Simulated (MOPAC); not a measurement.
**SiNH2BrClF (SMILES N[Si](F)(Cl)Br) at PM6-DH2**

What is the adiabatic ionisation energy of SiNH2BrClF at PM6-DH2? 

The calculation is run with MOPAC 23.2.5.

19 further runs of the same task are left out: 19 set aside as unsound or not needed.

## 1. The structure to begin with

The species is SiNH2BrClF (7 atoms), meant as a singlet with charge 0. SMILES: `N[Si](F)(Cl)Br`. All atoms were displaced at random from a relaxed shape. The run starts from this shape.

Bond lengths: N1–Si2 1.661 Å, Si2–F3 1.611 Å, Si2–Cl4 2.026 Å, Si2–Br5 2.195 Å, N1–H6 1.003 Å, N1–H7 1.017 Å. Angles: N1–Si2–F3 115.8°, N1–Si2–Cl4 110.1°, N1–Si2–Br5 110.1°, F3–Si2–Cl4 104.3°, F3–Si2–Br5 104.6°, Cl4–Si2–Br5 111.7°, Si2–N1–H6 122.9°, Si2–N1–H7 121.9°, H6–N1–H7 114.1°.

## 2. A geometry optimisation at PM6-DH2

The input, calc.mop:

```
PM6-DH2 PRECISE CYCLES=300 EF GNORM=0.05 BONDS DISP AUX(PRECISION=9) THREADS=1
BrClFH2NSi optimise

N      0.810995    -0.373516     0.650144
Si    -0.381164     0.135102    -0.388412
F     -0.113444    -0.141088    -1.952813
Cl    -2.112628    -0.841611     0.004764
Br    -0.628130     2.311424    -0.244884
H      1.641425     0.159237     0.828514
H      0.843850    -1.325804     1.005060
```

Started as:

```console
mopac calc.mop
```

calc.out:

```text
MOPAC v23.2.5
PM6-DH2 CALCULATION RESULTS
[...]
 *  GNORM      - EXIT WHEN GRADIENT NORM DROPS BELOW 0.050
[...]
           Empirical Formula: H2 N Si F Cl Br  =     7 atoms
      MOLECULAR POINT GROUP   :   C1
[...]
          *                 WARNING                   *
          *                                           *
[...]
          *              END OF WARNING               *
          *                                           *
[...]
 CYCLE:     1 TIME:   0.008 TIME LEFT:  2.00D  GRAD.:    63.675 HEAT: -178.8361
[...]
 CYCLE:    59 TIME:   0.008 TIME LEFT:  2.00D  GRAD.:     0.024 HEAT: -183.3052
[...]
     SCF FIELD WAS ACHIEVED
[...]
                              SUM =       -183.30516 KCAL/MOL = FINAL HEAT OF FORMATION
          TOTAL ENERGY            =      -1239.17744 EV
          ELECTRONIC ENERGY       =      -3222.12692 EV
          CORE-CORE REPULSION     =       1982.94947 EV
          COSMO AREA              =        131.06 SQUARE ANGSTROMS
          COSMO VOLUME            =        123.19 CUBIC ANGSTROMS
          GRADIENT NORM           =          0.02416          =       0.00913 PER ATOM
          IONIZATION POTENTIAL    =         10.197862 EV
          HOMO LUMO ENERGIES (EV) =        -10.198 -0.291
          NO. OF FILLED LEVELS    =         16
          MOLECULAR WEIGHT        =        178.4634         POINT GROUP:  C1
[...]
                             CARTESIAN COORDINATES
   1    N        0.828112702    -0.274813478     0.579149816
   2   Si       -0.458983160     0.166674152    -0.411880070
   3    F       -0.141845907    -0.266846031    -1.894815526
   4   Cl       -2.148702762    -0.814803545    -0.002759001
   5   Br       -0.552708543     2.264114309    -0.231095660
   6    H        0.969370735     0.085334075     1.517796605
   7    H        1.528607351    -0.978275986     0.374363361
           Empirical Formula: H2 N Si F Cl Br  =     7 atoms
      MOLECULAR POINT GROUP   :   C1
[...]
              NET ATOMIC CHARGES AND DIPOLE CONTRIBUTIONS
  ATOM NO.   TYPE          CHARGE      No. of ELECS.   s-Pop       p-Pop       d-Pop
    1          N          -0.534956        5.5350     1.46867     4.06628
    2         Si           0.536596        3.4634     0.91827     1.23952     1.30561
    3          F          -0.279863        7.2799     1.93031     5.34955
    4         Cl          -0.110570        7.1106     1.99126     5.11670     0.00262
    5         Br          -0.122029        7.1220     1.94584     5.17210     0.00409
    6          H           0.259008        0.7410     0.74099
    7          H           0.251814        0.7482     0.74819
 DIPOLE           X         Y         Z       TOTAL
 POINT-CHG.     1.400    -0.477     2.475     2.883
 HYBRID         0.407     0.098    -0.171     0.452
 SUM            1.807    -0.379     2.305     2.953
[...]
 * JOB ENDED NORMALLY *
[...]
```

Wall time 0.38 s (1 thread of Arm Neoverse V1, shared host).

Step by step:

```csv
step,energy from the first frame kept (eV),largest force (eV/Å)
0,0.0000,2.3185
3,-0.1174,0.6075
6,-0.1352,0.2189
9,-0.1470,0.1006
12,-0.1544,0.0383
15,-0.1548,0.0174
18,-0.1551,0.0258
21,-0.1560,0.0650
24,-0.1587,0.2137
27,-0.1615,0.2007
30,-0.1668,0.1182
33,-0.1739,0.0939
36,-0.1788,0.0716
39,-0.1837,0.1452
42,-0.1876,0.1717
45,-0.1912,0.1561
48,-0.1935,0.0387
51,-0.1938,0.0113
54,-0.1938,0.0068
57,-0.1938,0.0013
58,-0.1938,0.0007
```

After the run. Bond lengths: N1–Si2 1.683 Å, Si2–F3 1.577 Å, Si2–Cl4 1.996 Å, Si2–Br5 2.107 Å, N1–H6 1.015 Å, N1–H7 1.014 Å. Angles: N1–Si2–F3 109.1°, N1–Si2–Cl4 113.4°, N1–Si2–Br5 104.2°, F3–Si2–Cl4 103.2°, F3–Si2–Br5 111.3°, Cl4–Si2–Br5 115.7°, Si2–N1–H6 123.9°, Si2–N1–H7 126.3°, H6–N1–H7 109.7°.

## 3. The doublet cation: a geometry optimisation at PM6-DH2

The input, run.mop:

```
PM6-DH2 DOUBLET GNORM=0.05 CYCLES=300 CHARGE=1 UHF DISP THREADS=1 AUX(PRECISION=6)


N      0.828113 1    -0.274813 1     0.579150 1
Si    -0.458983 1     0.166674 1    -0.411880 1
F     -0.141846 1    -0.266846 1    -1.894816 1
Cl    -2.148703 1    -0.814804 1    -0.002759 1
Br    -0.552709 1     2.264114 1    -0.231096 1
H      0.969371 1     0.085334 1     1.517797 1
H      1.528607 1    -0.978276 1     0.374363 1
```

Started as:

```console
mopac run.mop
```

run.out:

```text
MOPAC v23.2.5
PM6-DH2 CALCULATION RESULTS
[...]
 *  GNORM      - EXIT WHEN GRADIENT NORM DROPS BELOW 0.050
[...]
           Empirical Formula: H2 N Si F Cl Br  =     7 atoms
      MOLECULAR POINT GROUP   :   C1
[...]
          *                 WARNING                   *
          *                                           *
[...]
          *              END OF WARNING               *
          *                                           *
[...]
 CYCLE:     1 TIME:   0.016 TIME LEFT:  2.00D  GRAD.:   162.862 HEAT:  41.30543
[...]
 CYCLE:    43 TIME:   0.000 TIME LEFT:  2.00D  GRAD.:     0.039 HEAT:  11.97253
[...]
     SCF FIELD WAS ACHIEVED
[...]
                              SUM =         11.97253 KCAL/MOL = FINAL HEAT OF FORMATION
          TOTAL ENERGY            =      -1230.70835 EV
          ELECTRONIC ENERGY       =      -3227.40704 EV
          CORE-CORE REPULSION     =       1996.69869 EV
          COSMO AREA              =        129.97 SQUARE ANGSTROMS
          COSMO VOLUME            =        121.99 CUBIC ANGSTROMS
          GRADIENT NORM           =          0.03904          =       0.01475 PER ATOM
          IONIZATION POTENTIAL    =         15.005096 EV
          ALPHA SOMO LUMO (EV)    =        -15.005 -6.097
          BETA  SOMO LUMO (EV)    =        -15.897 -6.807
          NO. OF ALPHA ELECTRONS  =         16
          NO. OF BETA  ELECTRONS  =         15
          MOLECULAR WEIGHT        =        178.4634         POINT GROUP:  C1
[...]
                             CARTESIAN COORDINATES
   1    N        0.711021504     0.257803922     0.562927602
   2   Si       -0.670211729     0.040932663    -0.555765276
   3    F       -0.254029027    -0.365824860    -1.985721896
   4   Cl       -2.221618044    -0.972809865    -0.011081279
   5   Br       -0.261003335     2.127302118    -0.087572943
   6    H        0.665195800     0.141711785     1.587003685
   7    H        1.706522482     0.228569270     0.291301992
           Empirical Formula: H2 N Si F Cl Br  =     7 atoms
      MOLECULAR POINT GROUP   :   C1
[...]
              NET ATOMIC CHARGES AND DIPOLE CONTRIBUTIONS
  ATOM NO.   TYPE          CHARGE      No. of ELECS.   s-Pop       p-Pop       d-Pop
    1          N          -0.425954        5.4260     1.52311     3.90284
    2         Si           0.885205        3.1148     0.88138     1.11433     1.11908
    3          F          -0.241188        7.2412     1.92554     5.31564
    4         Cl           0.077290        6.9227     1.99189     4.92805     0.00277
    5         Br           0.137872        6.8621     1.94852     4.90511     0.00850
    6          H           0.282847        0.7172     0.71715
    7          H           0.283927        0.7161     0.71607
 DIPOLE           X         Y         Z       TOTAL
 POINT-CHG.     1.209    -1.976     2.648     3.518
 HYBRID         0.762     0.470    -0.103     0.901
 SUM            1.971    -1.506     2.545     3.554
[...]
                    (S**2)  =    0.757534
[...]
 * JOB ENDED NORMALLY *
[...]
```

Run time: 0.34 s. Hardware: 1 thread of Arm Neoverse V1, shared host.

The path in brief:

```csv
step,energy from the first frame kept (eV),largest force (eV/Å)
0,0.0000,5.9820
2,-0.4988,1.2735
4,-0.5405,0.3465
6,-0.5606,0.2540
8,-0.5870,0.3045
10,-0.6330,0.3566
12,-0.9294,0.9261
14,-1.1437,1.4407
16,-1.2004,0.4596
18,-1.2434,0.4683
20,-1.2554,0.1372
22,-1.2608,0.0836
24,-1.2640,0.1053
26,-1.2695,0.1180
28,-1.2709,0.0445
30,-1.2712,0.0344
32,-1.2718,0.0231
34,-1.2719,0.0252
36,-1.2720,0.0047
38,-1.2720,0.0027
40,-1.2720,0.0014
42,-1.2720,0.0012
```

After the run. Bond lengths: N1–Si2 1.791 Å, Si2–F3 1.544 Å, Si2–Cl4 1.932 Å, Si2–Br5 2.177 Å, N1–H6 1.032 Å, N1–H7 1.032 Å. Angles: N1–Si2–F3 113.7°, N1–Si2–Cl4 120.5°, N1–Si2–Br5 66.7°, F3–Si2–Cl4 109.8°, F3–Si2–Br5 113.6°, Cl4–Si2–Br5 126.4°, Si2–N1–H6 124.9°, Si2–N1–H7 125.2°, H6–N1–H7 107.5°.

## 4. Summary of results

At PM6-DH2:

```
                                                               quantity            value
                                run 1, PM6-DH2: total energy at the end     -45.53893 Eh
                                          run 1, PM6-DH2: dipole moment           2.95 D
                                            run 1, PM6-DH2: HOMO energy        -10.20 eV
                                            run 1, PM6-DH2: LUMO energy         -0.29 eV
                                          run 1, PM6-DH2: HOMO–LUMO gap          9.91 eV
                                      run 1, PM6-DH2: dispersion energy     -2.69 kJ/mol
                                      run 1, PM6-DH2: heat of formation  -183.3 kcal/mol
                                doublet cation: total energy at the end     -45.22770 Eh
                             doublet cation: HOMO energy (over α and β)        -15.01 eV
                             doublet cation: LUMO energy (over α and β)         -6.81 eV
                                      doublet cation: dispersion energy     -2.79 kJ/mol
                                      doublet cation: heat of formation    12.0 kcal/mol
                                                   doublet cation: ⟨S²⟩            0.758
adiabatic ionisation energy (to the doublet cation, no zero-point term)         8.468 eV
```

In words: The adiabatic ionisation energy (to the doublet cation, no zero-point term) is 8.47 eV (195 kcal/mol). The optimisation (run 1, PM6-DH2) took 58 steps and changed the energy by -0.194 eV. The optimisation (doublet cation) took 42 steps and changed the energy by -1.272 eV.
